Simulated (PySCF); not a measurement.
# Se³⁺: the SCF solver's settings

Aim: find out which solver settings change the answer for Se³⁺.

The runs use PySCF 2.14.0; each script names its method and basis.

## (1) The atom

Se³⁺: 1 atom, charge 3, spin multiplicity 2.

## (2) The run that the others are compared with

input.py

```python
from pyscf import gto, scf, cc

mol = gto.M(
    atom='Se 0 0 0',
    basis='sapporo-dkh3-dzp-2012',
    charge=3,
    spin=1,
    symmetry=True,
    verbose=4,
)
mf = scf.UHF(mol)
mf = mf.sfx2c1e()
mf.kernel()
mycc = cc.CCSD(mf, frozen=9)
mycc.kernel()
mycc.ccsd_t()
mf.dip_moment()
print('orbital energies (hartree):', [e[max(0, n-3):n+3].round(4) for e, n in zip(mf.mo_energy, mol.nelec)])
```

The run is started by

```bash
> OMP_NUM_THREADS=1 python input.py
```

The log of this run is left out.

It gives: E(SCF) = -2425.802287 Eh, 8 cycles, E(CCSD) − E(SCF) = -0.40744 Eh, (T) = -0.00273 Eh, ⟨S²⟩ = 0.750.

## (3) Level shift -0.2 hartree

Variant 1 changes level shift: none → -0.2 hartree.

Changes to input.py since step 2:

```diff
@@ -12,2 +12,3 @@
 mf = mf.sfx2c1e()
+mf.level_shift = -0.2
 mf.kernel()
```

The run is started by

```bash
> OMP_NUM_THREADS=1 python input.py
```

The program printed:

```text
[lines on the frontier levels of each cycle are left out]
PySCF version 2.14.0

[INPUT] verbose = 4
[INPUT] num. atoms = 1
[INPUT] num. electrons = 31
[INPUT] charge = 3
[INPUT] spin (= nelec alpha-beta = 2S) = 1
[INPUT] symmetry True subgroup None
[INPUT] Mole.unit = angstrom
[INPUT] Symbol           X                Y                Z      unit          X                Y                Z       unit  Magmom
[INPUT]  1 Se     0.000000000000   0.000000000000   0.000000000000 AA    0.000000000000   0.000000000000   0.000000000000 Bohr   0.0

nuclear repulsion = 0
point group symmetry = SO3
symmetry origin: [0. 0. 0.]
symmetry axis x: [1. 0. 0.]
symmetry axis y: [0. 1. 0.]
symmetry axis z: [0. 0. 1.]
num. orbitals of irrep s+0 = 6
num. orbitals of irrep p-1 = 5
num. orbitals of irrep p+0 = 5
num. orbitals of irrep p+1 = 5
num. orbitals of irrep d-2 = 3
num. orbitals of irrep d-1 = 3
num. orbitals of irrep d+0 = 3
num. orbitals of irrep d+1 = 3
num. orbitals of irrep d+2 = 3
num. orbitals of irrep f-3 = 1
num. orbitals of irrep f-2 = 1
num. orbitals of irrep f-1 = 1
num. orbitals of irrep f+0 = 1
num. orbitals of irrep f+1 = 1
num. orbitals of irrep f+2 = 1
num. orbitals of irrep f+3 = 1
number of shells = 15
number of NR pGTOs = 119
number of NR cGTOs = 43
basis = sapporo-dkh3-dzp-2012
ecp = {}

******** <class 'pyscf.x2c.sfx2c1e.sfX2C1eSymAdaptedUHF'> ********
method = sfX2C1eSymAdaptedUHF
initial guess = minao
damping factor = 0
level_shift factor = -0.2
DIIS = <class 'pyscf.scf.diis.CDIIS'>
diis_start_cycle = 1
diis_space = 8
diis_damp = 0
SCF conv_tol = 1e-09
SCF conv_tol_grad = None
SCF max_cycles = 50
direct_scf = True
direct_scf_tol = 1e-13
number electrons alpha = 16  beta = 15

******** <class 'pyscf.x2c.sfx2c1e.SpinFreeX2CHelper'> ********
approx = 1e
xuncontract = 1
Freeze 0 electrons in irreps []
    31 free electrons in irreps s+0 p-1 p+0 p+1 d-2 d-1 d+0 d+1 d+2 f-3 f-2 f-1 f+0 f+1 f+2 f+3
Set gradient conv threshold to 3.16228e-05
init E= -2427.74059076275

cycle= 1 E= -2425.66837712859  delta_E= 2.07  |g|= 0.45  |ddm|= 1.33
cycle= 2 E= -2425.79614622233  delta_E= -0.128  |g|= 0.262  |ddm|= 1.02
cycle= 3 E= -2425.80144152264  delta_E= -0.0053  |g|= 0.0516  |ddm|= 0.0955
cycle= 4 E= -2425.80227719058  delta_E= -0.000836  |g|= 0.00393  |ddm|= 0.0933
cycle= 5 E= -2425.80228658091  delta_E= -9.39e-06  |g|= 0.000491  |ddm|= 0.0115
cycle= 6 E= -2425.80228674525  delta_E= -1.64e-07  |g|= 7.69e-05  |ddm|= 0.00144
cycle= 7 E= -2425.80228674918  delta_E= -3.93e-09  |g|= 1.19e-05  |ddm|= 0.000225
cycle= 8 E= -2425.80228674928  delta_E= -9.69e-11  |g|= 1.76e-06  |ddm|= 3.78e-05
Extra cycle  E= -2425.80228674928  delta_E= -2.73e-12  |g|= 5.27e-07  |ddm|= 4.55e-06
converged SCF energy = -2425.80228674928  <S^2> = 0.75009928  2S+1 = 2.0000993

******** <class 'pyscf.cc.uccsd.UCCSD'> ********
CC2 = 0
CCSD nocc = (np.int64(7), np.int64(6)), nmo = (34, 34)
frozen orbitals 9
max_cycle = 50
direct = 0
conv_tol = 1e-07
conv_tol_normt = 1e-06
diis_space = 6
diis_start_cycle = 0
diis_start_energy_diff = 1e+09
Init t2, MP2 energy = -0.415483367217286
Init E_corr(UCCSD) = -0.418222478542387
cycle = 1  E_corr(UCCSD) = -0.401067105009065  dE = 0.0171553735  norm(t1,t2) = 0.0394891
cycle = 2  E_corr(UCCSD) = -0.406585007619674  dE = -0.00551790261  norm(t1,t2) = 0.0125407
cycle = 3  E_corr(UCCSD) = -0.407122633091514  dE = -0.000537625472  norm(t1,t2) = 0.00468529
cycle = 4  E_corr(UCCSD) = -0.407452818067997  dE = -0.000330184976  norm(t1,t2) = 0.00088475
cycle = 5  E_corr(UCCSD) = -0.407442758398783  dE = 1.00596692e-05  norm(t1,t2) = 0.000177526
cycle = 6  E_corr(UCCSD) = -0.407436092154958  dE = 6.66624382e-06  norm(t1,t2) = 1.41666e-05
cycle = 7  E_corr(UCCSD) = -0.407436982936814  dE = -8.90781856e-07  norm(t1,t2) = 2.81941e-06
cycle = 8  E_corr(UCCSD) = -0.407436957373383  dE = 2.55634303e-08  norm(t1,t2) = 3.60641e-07
UCCSD converged
E(UCCSD) = -2426.209723706657  E_corr = -0.4074369573733833
UCCSD(T) correction = -0.00273342437982983
Dipole moment(X, Y, Z, Debye):  0.00000,  0.00000, -0.00000
orbital energies (hartree): [array([-3.9456, -2.0431, -1.5409, -1.1316, -1.1316, -0.4711]), array([-3.9361, -3.9361, -1.9323, -1.1022, -1.1022, -1.0447])]
```

Run time: 4.1 s. Hardware: 1 thread of Arm Neoverse N1, shared host.

This run: E(SCF) = -2425.802287 Eh (no change), 8 cycles, E(CCSD) − E(SCF) = -0.40744 Eh, (T) = -0.00273 Eh, ⟨S²⟩ = 0.750.

## (4) Damping 0.2

Variant 2 changes damping: none → 0.2.

Changes to input.py since step 2:

```diff
@@ -12,2 +12,4 @@
 mf = mf.sfx2c1e()
+mf.damp = 0.2
+mf.diis_start_cycle = 8
 mf.kernel()
```

The run is started by

```bash
> OMP_NUM_THREADS=1 python input.py
```

The program printed:

```text
[lines on the frontier levels of each cycle are left out]
PySCF version 2.14.0

[INPUT] verbose = 4
[INPUT] num. atoms = 1
[INPUT] num. electrons = 31
[INPUT] charge = 3
[INPUT] spin (= nelec alpha-beta = 2S) = 1
[INPUT] symmetry True subgroup None
[INPUT] Mole.unit = angstrom
[INPUT] Symbol           X                Y                Z      unit          X                Y                Z       unit  Magmom
[INPUT]  1 Se     0.000000000000   0.000000000000   0.000000000000 AA    0.000000000000   0.000000000000   0.000000000000 Bohr   0.0

nuclear repulsion = 0
point group symmetry = SO3
symmetry origin: [0. 0. 0.]
symmetry axis x: [1. 0. 0.]
symmetry axis y: [0. 1. 0.]
symmetry axis z: [0. 0. 1.]
num. orbitals of irrep s+0 = 6
num. orbitals of irrep p-1 = 5
num. orbitals of irrep p+0 = 5
num. orbitals of irrep p+1 = 5
num. orbitals of irrep d-2 = 3
num. orbitals of irrep d-1 = 3
num. orbitals of irrep d+0 = 3
num. orbitals of irrep d+1 = 3
num. orbitals of irrep d+2 = 3
num. orbitals of irrep f-3 = 1
num. orbitals of irrep f-2 = 1
num. orbitals of irrep f-1 = 1
num. orbitals of irrep f+0 = 1
num. orbitals of irrep f+1 = 1
num. orbitals of irrep f+2 = 1
num. orbitals of irrep f+3 = 1
number of shells = 15
number of NR pGTOs = 119
number of NR cGTOs = 43
basis = sapporo-dkh3-dzp-2012
ecp = {}

******** <class 'pyscf.x2c.sfx2c1e.sfX2C1eSymAdaptedUHF'> ********
method = sfX2C1eSymAdaptedUHF
initial guess = minao
damping factor = 0.2
level_shift factor = 0
DIIS = <class 'pyscf.scf.diis.CDIIS'>
diis_start_cycle = 8
diis_space = 8
diis_damp = 0
SCF conv_tol = 1e-09
SCF conv_tol_grad = None
SCF max_cycles = 50
direct_scf = True
direct_scf_tol = 1e-13
number electrons alpha = 16  beta = 15

******** <class 'pyscf.x2c.sfx2c1e.SpinFreeX2CHelper'> ********
approx = 1e
xuncontract = 1
Freeze 0 electrons in irreps []
    31 free electrons in irreps s+0 p-1 p+0 p+1 d-2 d-1 d+0 d+1 d+2 f-3 f-2 f-1 f+0 f+1 f+2 f+3
Set gradient conv threshold to 3.16228e-05
init E= -2427.74059076275

cycle= 1 E= -2425.67224688292  delta_E= 2.07  |g|= 0.446  |ddm|= 1.33
cycle= 2 E= -2425.79109833408  delta_E= -0.119  |g|= 0.177  |ddm|= 0.715
cycle= 3 E= -2425.80096787  delta_E= -0.00987  |g|= 0.0465  |ddm|= 0.204
cycle= 4 E= -2425.80211262951  delta_E= -0.00114  |g|= 0.0175  |ddm|= 0.073
cycle= 5 E= -2425.8022622677  delta_E= -0.00015  |g|= 0.0058  |ddm|= 0.0255
cycle= 6 E= -2425.80228313454  delta_E= -2.09e-05  |g|= 0.0022  |ddm|= 0.00963
cycle= 7 E= -2425.8022861924  delta_E= -3.06e-06  |g|= 0.000829  |ddm|= 0.00358
cycle= 8 E= -2425.80228671192  delta_E= -5.2e-07  |g|= 0.000256  |ddm|= 0.00175
cycle= 9 E= -2425.80228674598  delta_E= -3.41e-08  |g|= 0.000114  |ddm|= 0.000432
cycle= 10 E= -2425.80228674876  delta_E= -2.78e-09  |g|= 3.75e-05  |ddm|= 9.71e-05
cycle= 11 E= -2425.80228674928  delta_E= -5.18e-10  |g|= 1.87e-06  |ddm|= 6.64e-05
Extra cycle  E= -2425.80228674928  delta_E= -2.73e-12  |g|= 5.27e-07  |ddm|= 3.11e-06
converged SCF energy = -2425.80228674928  <S^2> = 0.75009928  2S+1 = 2.0000993

******** <class 'pyscf.cc.uccsd.UCCSD'> ********
CC2 = 0
CCSD nocc = (np.int64(7), np.int64(6)), nmo = (34, 34)
frozen orbitals 9
max_cycle = 50
direct = 0
conv_tol = 1e-07
conv_tol_normt = 1e-06
diis_space = 6
diis_start_cycle = 0
diis_start_energy_diff = 1e+09
Init t2, MP2 energy = -0.415483367487238
Init E_corr(UCCSD) = -0.418222478453281
cycle = 1  E_corr(UCCSD) = -0.401067105089903  dE = 0.0171553734  norm(t1,t2) = 0.0394891
cycle = 2  E_corr(UCCSD) = -0.406585007536995  dE = -0.00551790245  norm(t1,t2) = 0.0125407
cycle = 3  E_corr(UCCSD) = -0.407122633253185  dE = -0.000537625716  norm(t1,t2) = 0.00468529
cycle = 4  E_corr(UCCSD) = -0.407452818124043  dE = -0.000330184871  norm(t1,t2) = 0.000884749
cycle = 5  E_corr(UCCSD) = -0.407442758445504  dE = 1.00596785e-05  norm(t1,t2) = 0.000177526
cycle = 6  E_corr(UCCSD) = -0.40743609220252  dE = 6.66624298e-06  norm(t1,t2) = 1.41666e-05
cycle = 7  E_corr(UCCSD) = -0.407436982984341  dE = -8.90781821e-07  norm(t1,t2) = 2.81941e-06
cycle = 8  E_corr(UCCSD) = -0.407436957420971  dE = 2.55633695e-08  norm(t1,t2) = 3.60641e-07
UCCSD converged
E(UCCSD) = -2426.209723706705  E_corr = -0.4074369574209714
UCCSD(T) correction = -0.00273342375231616
Dipole moment(X, Y, Z, Debye):  0.00000,  0.00000, -0.00000
orbital energies (hartree): [array([-3.9456, -2.0431, -1.5409, -1.1316, -1.1316, -0.4711]), array([-3.9361, -3.9361, -1.9323, -1.1022, -1.1022, -1.0447])]
```

It took 4.1 s on 1 thread of Arm Neoverse N1, shared host.

Result: E(SCF) = -2425.802287 Eh (no change), 11 cycles, E(CCSD) − E(SCF) = -0.40744 Eh, (T) = -0.00273 Eh, ⟨S²⟩ = 0.750.

The script also starts DIIS later, which adds to the count of cycles.

## (5) Point-group symmetry off

Variant 3 changes point-group symmetry: on → off.

Changes to input.py since step 2:

```diff
@@ -7,3 +7,2 @@
     spin=1,
-    symmetry=True,
     verbose=4,
```

The run is started by

```bash
> OMP_NUM_THREADS=1 python input.py
```

The program printed:

```text
PySCF version 2.14.0

[INPUT] verbose = 4
[INPUT] num. atoms = 1
[INPUT] num. electrons = 31
[INPUT] charge = 3
[INPUT] spin (= nelec alpha-beta = 2S) = 1
[INPUT] symmetry False subgroup None
[INPUT] Mole.unit = angstrom
[INPUT] Symbol           X                Y                Z      unit          X                Y                Z       unit  Magmom
[INPUT]  1 Se     0.000000000000   0.000000000000   0.000000000000 AA    0.000000000000   0.000000000000   0.000000000000 Bohr   0.0

nuclear repulsion = 0
number of shells = 15
number of NR pGTOs = 119
number of NR cGTOs = 43
basis = sapporo-dkh3-dzp-2012
ecp = {}

******** <class 'pyscf.x2c.sfx2c1e.sfX2C1eUHF'> ********
method = sfX2C1eUHF
initial guess = minao
damping factor = 0
level_shift factor = 0
DIIS = <class 'pyscf.scf.diis.CDIIS'>
diis_start_cycle = 1
diis_space = 8
diis_damp = 0
SCF conv_tol = 1e-09
SCF conv_tol_grad = None
SCF max_cycles = 50
direct_scf = True
direct_scf_tol = 1e-13
number electrons alpha = 16  beta = 15

******** <class 'pyscf.x2c.sfx2c1e.SpinFreeX2CHelper'> ********
approx = 1e
xuncontract = 1
Set gradient conv threshold to 3.16228e-05
init E= -2427.74059076275

[... the frontier-level lines of each cycle are left out ...]

cycle= 1 E= -2425.67224688293  delta_E= 2.07  |g|= 0.451  |ddm|= 1.33
cycle= 2 E= -2425.79771083247  delta_E= -0.125  |g|= 0.241  |ddm|= 0.847
cycle= 3 E= -2425.80527709226  delta_E= -0.00757  |g|= 0.0485  |ddm|= 0.12
cycle= 4 E= -2425.80630817709  delta_E= -0.00103  |g|= 0.00687  |ddm|= 0.0807
cycle= 5 E= -2425.80633466627  delta_E= -2.65e-05  |g|= 0.000851  |ddm|= 0.0113
cycle= 6 E= -2425.80633516687  delta_E= -5.01e-07  |g|= 7.44e-05  |ddm|= 0.00152
cycle= 7 E= -2425.80633517042  delta_E= -3.55e-09  |g|= 6.99e-06  |ddm|= 0.000102
cycle= 8 E= -2425.80633517044  delta_E= -2.82e-11  |g|= 7.18e-07  |ddm|= 1.13e-05
Extra cycle  E= -2425.80633517044  delta_E= -9.09e-13  |g|= 1.98e-07  |ddm|= 1.23e-06
converged SCF energy = -2425.80633517044  <S^2> = 0.75721986  2S+1 = 2.0072069

******** <class 'pyscf.cc.uccsd.UCCSD'> ********
CC2 = 0
CCSD nocc = (np.int64(7), np.int64(6)), nmo = (34, 34)
frozen orbitals 9
max_cycle = 50
direct = 0
conv_tol = 1e-07
conv_tol_normt = 1e-06
diis_space = 6
diis_start_cycle = 0
diis_start_energy_diff = 1e+09
Init t2, MP2 energy = -0.413771498439744
Init E_corr(UCCSD) = -0.413771498439762
cycle = 1  E_corr(UCCSD) = -0.396805387710465  dE = 0.0169661107  norm(t1,t2) = 0.041054
cycle = 2  E_corr(UCCSD) = -0.402492124762291  dE = -0.00568673705  norm(t1,t2) = 0.0137645
cycle = 3  E_corr(UCCSD) = -0.403230060238697  dE = -0.000737935476  norm(t1,t2) = 0.00529755
cycle = 4  E_corr(UCCSD) = -0.403576558878661  dE = -0.00034649864  norm(t1,t2) = 0.000879462
cycle = 5  E_corr(UCCSD) = -0.403569752983283  dE = 6.80589538e-06  norm(t1,t2) = 0.000179237
cycle = 6  E_corr(UCCSD) = -0.403563107967112  dE = 6.64501617e-06  norm(t1,t2) = 1.65112e-05
cycle = 7  E_corr(UCCSD) = -0.403564178495961  dE = -1.07052885e-06  norm(t1,t2) = 3.77318e-06
cycle = 8  E_corr(UCCSD) = -0.40356411627408  dE = 6.22218804e-08  norm(t1,t2) = 7.07451e-07
UCCSD converged
E(UCCSD) = -2426.209899286719  E_corr = -0.4035641162740804
UCCSD(T) correction = -0.00265477264810923
Dipole moment(X, Y, Z, Debye): -0.00000, -0.00000,  0.00000
orbital energies (hartree): [array([-3.9426, -2.0456, -1.5491, -1.1276, -1.1276, -0.4791]), array([-3.936 , -3.9293, -1.9339, -1.1058, -1.1058, -1.0376])]
```

Run time: 4 s. Hardware: 1 thread of Arm Neoverse N1, shared host.

This run: E(SCF) = -2425.806335 Eh (-0.1102 eV from the base), 8 cycles, E(CCSD) − E(SCF) = -0.40356 Eh, (T) = -0.00265 Eh, ⟨S²⟩ = 0.757.

## (6) Damping 0.95

Variant 4 changes damping: none → 0.95.

Changes to input.py since step 2:

```diff
@@ -12,2 +12,4 @@
 mf = mf.sfx2c1e()
+mf.damp = 0.95
+mf.diis_start_cycle = 8
 mf.kernel()
```

The run is started by

```bash
> OMP_NUM_THREADS=1 python input.py
```

The program printed:

```text
[lines on the frontier levels of each cycle are left out]
PySCF version 2.14.0

[INPUT] verbose = 4
[INPUT] num. atoms = 1
[INPUT] num. electrons = 31
[INPUT] charge = 3
[INPUT] spin (= nelec alpha-beta = 2S) = 1
[INPUT] symmetry True subgroup None
[INPUT] Mole.unit = angstrom
[INPUT] Symbol           X                Y                Z      unit          X                Y                Z       unit  Magmom
[INPUT]  1 Se     0.000000000000   0.000000000000   0.000000000000 AA    0.000000000000   0.000000000000   0.000000000000 Bohr   0.0

nuclear repulsion = 0
point group symmetry = SO3
symmetry origin: [0. 0. 0.]
symmetry axis x: [1. 0. 0.]
symmetry axis y: [0. 1. 0.]
symmetry axis z: [0. 0. 1.]
num. orbitals of irrep s+0 = 6
num. orbitals of irrep p-1 = 5
num. orbitals of irrep p+0 = 5
num. orbitals of irrep p+1 = 5
num. orbitals of irrep d-2 = 3
num. orbitals of irrep d-1 = 3
num. orbitals of irrep d+0 = 3
num. orbitals of irrep d+1 = 3
num. orbitals of irrep d+2 = 3
num. orbitals of irrep f-3 = 1
num. orbitals of irrep f-2 = 1
num. orbitals of irrep f-1 = 1
num. orbitals of irrep f+0 = 1
num. orbitals of irrep f+1 = 1
num. orbitals of irrep f+2 = 1
num. orbitals of irrep f+3 = 1
number of shells = 15
number of NR pGTOs = 119
number of NR cGTOs = 43
basis = sapporo-dkh3-dzp-2012
ecp = {}

******** <class 'pyscf.x2c.sfx2c1e.sfX2C1eSymAdaptedUHF'> ********
method = sfX2C1eSymAdaptedUHF
initial guess = minao
damping factor = 0.95
level_shift factor = 0
DIIS = <class 'pyscf.scf.diis.CDIIS'>
diis_start_cycle = 8
diis_space = 8
diis_damp = 0
SCF conv_tol = 1e-09
SCF conv_tol_grad = None
SCF max_cycles = 50
direct_scf = True
direct_scf_tol = 1e-13
number electrons alpha = 16  beta = 15

******** <class 'pyscf.x2c.sfx2c1e.SpinFreeX2CHelper'> ********
approx = 1e
xuncontract = 1
Freeze 0 electrons in irreps []
    31 free electrons in irreps s+0 p-1 p+0 p+1 d-2 d-1 d+0 d+1 d+2 f-3 f-2 f-1 f+0 f+1 f+2 f+3
Set gradient conv threshold to 3.16228e-05
init E= -2427.74059076275

cycle= 1 E= -2425.67224688292  delta_E= 2.07  |g|= 0.446  |ddm|= 1.33
cycle= 2 E= -2425.68785174368  delta_E= -0.0156  |g|= 0.415  |ddm|= 0.0576
cycle= 3 E= -2425.70130500977  delta_E= -0.0135  |g|= 0.387  |ddm|= 0.0535
cycle= 4 E= -2425.71294128637  delta_E= -0.0116  |g|= 0.361  |ddm|= 0.0497
cycle= 5 E= -2425.72303916538  delta_E= -0.0101  |g|= 0.338  |ddm|= 0.0463
cycle= 6 E= -2425.73183052575  delta_E= -0.00879  |g|= 0.316  |ddm|= 0.0432
cycle= 7 E= -2425.73950858153  delta_E= -0.00768  |g|= 0.296  |ddm|= 0.0403
cycle= 8 E= -2425.7990170443  delta_E= -0.0595  |g|= 0.141  |ddm|= 0.61
cycle= 9 E= -2425.80168414826  delta_E= -0.00267  |g|= 0.0809  |ddm|= 0.115
cycle= 10 E= -2425.80226156803  delta_E= -0.000577  |g|= 0.00613  |ddm|= 0.024
cycle= 11 E= -2425.80228663052  delta_E= -2.51e-05  |g|= 0.000484  |ddm|= 0.0149
cycle= 12 E= -2425.80228674794  delta_E= -1.17e-07  |g|= 5.83e-05  |ddm|= 0.00104
cycle= 13 E= -2425.80228674928  delta_E= -1.34e-09  |g|= 4.07e-06  |ddm|= 0.000117
cycle= 14 E= -2425.80228674928  delta_E= -4.09e-12  |g|= 5.44e-07  |ddm|= 4.4e-06
Extra cycle  E= -2425.80228674928  delta_E= 1.82e-12  |g|= 2.16e-07  |ddm|= 4.45e-07
converged SCF energy = -2425.80228674928  <S^2> = 0.75009928  2S+1 = 2.0000993

******** <class 'pyscf.cc.uccsd.UCCSD'> ********
CC2 = 0
CCSD nocc = (np.int64(7), np.int64(6)), nmo = (34, 34)
frozen orbitals 9
max_cycle = 50
direct = 0
conv_tol = 1e-07
conv_tol_normt = 1e-06
diis_space = 6
diis_start_cycle = 0
diis_start_energy_diff = 1e+09
Init t2, MP2 energy = -0.41548336298028
Init E_corr(UCCSD) = -0.418222474056631
cycle = 1  E_corr(UCCSD) = -0.401067105305183  dE = 0.0171553688  norm(t1,t2) = 0.0394891
cycle = 2  E_corr(UCCSD) = -0.406585007881208  dE = -0.00551790258  norm(t1,t2) = 0.0125407
cycle = 3  E_corr(UCCSD) = -0.407122633585406  dE = -0.000537625704  norm(t1,t2) = 0.00468529
cycle = 4  E_corr(UCCSD) = -0.407452818452817  dE = -0.000330184867  norm(t1,t2) = 0.000884749
cycle = 5  E_corr(UCCSD) = -0.407442758773295  dE = 1.00596795e-05  norm(t1,t2) = 0.000177526
cycle = 6  E_corr(UCCSD) = -0.407436092532167  dE = 6.66624113e-06  norm(t1,t2) = 1.41666e-05
cycle = 7  E_corr(UCCSD) = -0.407436983313445  dE = -8.90781278e-07  norm(t1,t2) = 2.81941e-06
cycle = 8  E_corr(UCCSD) = -0.407436957750077  dE = 2.55633684e-08  norm(t1,t2) = 3.60641e-07
UCCSD converged
E(UCCSD) = -2426.209723707032  E_corr = -0.4074369577500767
UCCSD(T) correction = -0.00273342381755007
Dipole moment(X, Y, Z, Debye):  0.00000,  0.00000, -0.00000
orbital energies (hartree): [array([-3.9456, -2.0431, -1.5409, -1.1316, -1.1316, -0.4711]), array([-3.9361, -3.9361, -1.9323, -1.1022, -1.1022, -1.0447])]
```

Wall time 4.2 s (1 thread of Arm Neoverse N1, shared host).

This run: E(SCF) = -2425.802287 Eh (no change), 14 cycles, E(CCSD) − E(SCF) = -0.40744 Eh, (T) = -0.00273 Eh, ⟨S²⟩ = 0.750.

The script also starts DIIS later, which adds to the count of cycles.

## (7) All runs together

```
                     run  E(SCF) (hartree)  from base (eV)  cycles  gap, α spin (eV)                                after the SCF
                    base      -2425.802287               0       8             11.14  CCSD(T) correlation -11.161 eV, core frozen
level shift -0.2 hartree      -2425.802287          0.0000       8             11.14  CCSD(T) correlation -11.161 eV, core frozen
             damping 0.2      -2425.802287          0.0000      11             11.14  CCSD(T) correlation -11.161 eV, core frozen
point-group symmetry off      -2425.806335         -0.1102       8             11.47  CCSD(T) correlation -11.054 eV, core frozen
            damping 0.95      -2425.802287          0.0000      14             11.14  CCSD(T) correlation -11.161 eV, core frozen
```

Wall time on 1 thread of Arm Neoverse N1, shared host, start-up included: base 4 s; level shift -0.2 hartree 4.1 s; damping 0.2 4.1 s; point-group symmetry off 4 s; damping 0.95 4.2 s.

Distance from each run's final energy (log10 hartree) by cycle:

```
                     run  cycle 1  cycle 2  cycle 3  cycle 5  cycle 8  cycle 12
                    base     -0.9     -2.1     -3.1     -6.7    < -11      done
level shift -0.2 hartree     -0.9     -2.2     -3.1     -6.8    < -11      done
             damping 0.2     -0.9     -2.0     -2.9     -4.6     -7.4      done
point-group symmetry off     -0.9     -2.1     -3.0     -6.3    < -11      done
            damping 0.95     -0.9     -0.9     -1.0     -1.1     -2.5      -8.9
```

What this shows: With level shift -0.2 hartree or damping 0.2 or damping 0.95 the SCF ends at the base energy. The base needs 8 cycles and the run with damping 0.95 needs 14.
